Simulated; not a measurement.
# TaN: levels of theory, part 4 of 4

The task, for TaN: compare levels of theory.

DFT PBE, scalar-relativistic, plane waves, PAW, and further levels as typed in the inputs. The steps go on from the part before.

## 5. Relaxing cell and atoms: r2SCAN

input.yaml reads:

```yaml
crystal:
  lattice:
    - [0.0, 2.2, 2.2]
    - [2.2, 0.0, 2.2]
    - [2.2, 2.2, 0.0]
  atoms:
    - { symbol: Ta, position: [0.0, 0.0, 0.0] }
    - { symbol: "N", position: [0.5, 0.5, 0.5] }
scf:
  occupations: { method: gaussian, width: 0.1 }
output:
  forces: true
  stress: true
  eigenvalues: true
hamiltonian:
  xc: r2scan
kpoints:
  mp_grid: { grid: [16, 16, 16] }
relax:
  f_tol: 0.005
  max_steps: 60
  cell: { stress_tol: 0.02 }
```

Started as:

```console
$ dft run input.yaml --threads 2 --pin off --max-ram 14336MiB --backend cpu --events-out ev --progress --plain --runs-dir out
```

Standard output (excerpt; [...] marks lines left out):

```text
Warning: RAYON_NUM_THREADS=2 ignored (pool sized by the plan → 2); use --threads N
[...]
Pseudopotentials: kind: paw
Pseudopotential: Ta, paw, valence charge 13, recommended cutoff 500 eV (meta_gga), Ta.paw
Pseudopotential: N, paw, valence charge 5, recommended cutoff 500 eV (meta_gga), N.paw
Functional definition: r2SCAN
[...]
Crystal: 2 atoms, lattice volume = 21.296 Å³
[...]
  cell:  # Å, volume = 21.2459 Å³
    - [-2.770857340349521e-34, 2.1982733883850933, 2.1982733883850933]
    - [2.1982733883850933, 1.1974124277304636e-33, 2.1982733883850933]
    - [2.1982733883850933, 2.1982733883850933, 3.0888204974804077e-34]
  atoms:
    - { symbol: Ta, position: [8.754227019942898e-35, -6.200910805793171e-35, -5.471391887464874e-35] }
    - { symbol: N, position: [0.49999999999999994, 0.49999999999999994, 0.49999999999999994] }
```

Run time: 10 s. Hardware: 2 threads of Intel Xeon Platinum 8375C at 2.90GHz (Ice Lake), shared host; peak memory 0.5 GiB.

The steps of the relaxation:

| step | E - E(step 1) (eV/cell) | largest force component (eV/Å) | pressure (GPa) | volume (Å³) |
| --- | --- | --- | --- | --- |
| 1 | 0.0000 | 0.0000 | -0.83 | 21.30 |
| 2 | -0.0001 | 0.0000 | 0.37 | 21.22 |
| 3 | -0.0002 | 0.0000 | -0.01 | 21.25 |
| 4 | -0.0001 | 0.0000 | 0.00 | 21.25 |

Step 1 is the start. Step 4 repeats the geometry before it on a plane-wave basis chosen anew for that cell, so its energy need not be comparable with the rows above.

Lengths and angles in the start's conventional setting:

|  | before | after | change |
| --- | --- | --- | --- |
| a (Å) | 4.400 | 4.397 | -0.1 % |
| b (Å) | 4.400 | 4.397 | -0.1 % |
| c (Å) | 4.400 | 4.397 | -0.1 % |
| volume (Å³/atom) | 10.65 | 10.62 | -0.2 % |
| shortest distance (Å) | 2.200 | 2.198 | -0.1 % |
| space group (0.01 Å) | Fm-3m | Fm-3m | same |

The run keeps the 48 symmetry operations of the start, so it could not have lowered the symmetry.

## 6. Results

This closing draws on all 4 parts.

```
step   level  volume (Å³/atom)  pressure (GPa)  energy (eV)  gap on the mesh (eV)  time
   2     PBE             10.77             0.0   -10317.914                  0.00  11 s
   3     LDA             10.28             0.0   -10058.702                  0.00  11 s
   4  PBEsol             10.47             0.0   -10187.056                  0.00  11 s
   5  r2SCAN             10.62             0.0   -10331.051                  0.00  10 s
```

Totals of different systems or levels have different zeros; only balanced differences at one level mean anything.

```
                           quantity                                                                      value
relaxed cell, step 2 (conventional)  a = 4.417 Å, b = 4.417 Å, c = 4.417 Å, α = 90.00°, β = 90.00°, γ = 90.00°
```

What this shows: All levels find no gap on the mesh. The runs treat Ta without spin-orbit coupling.
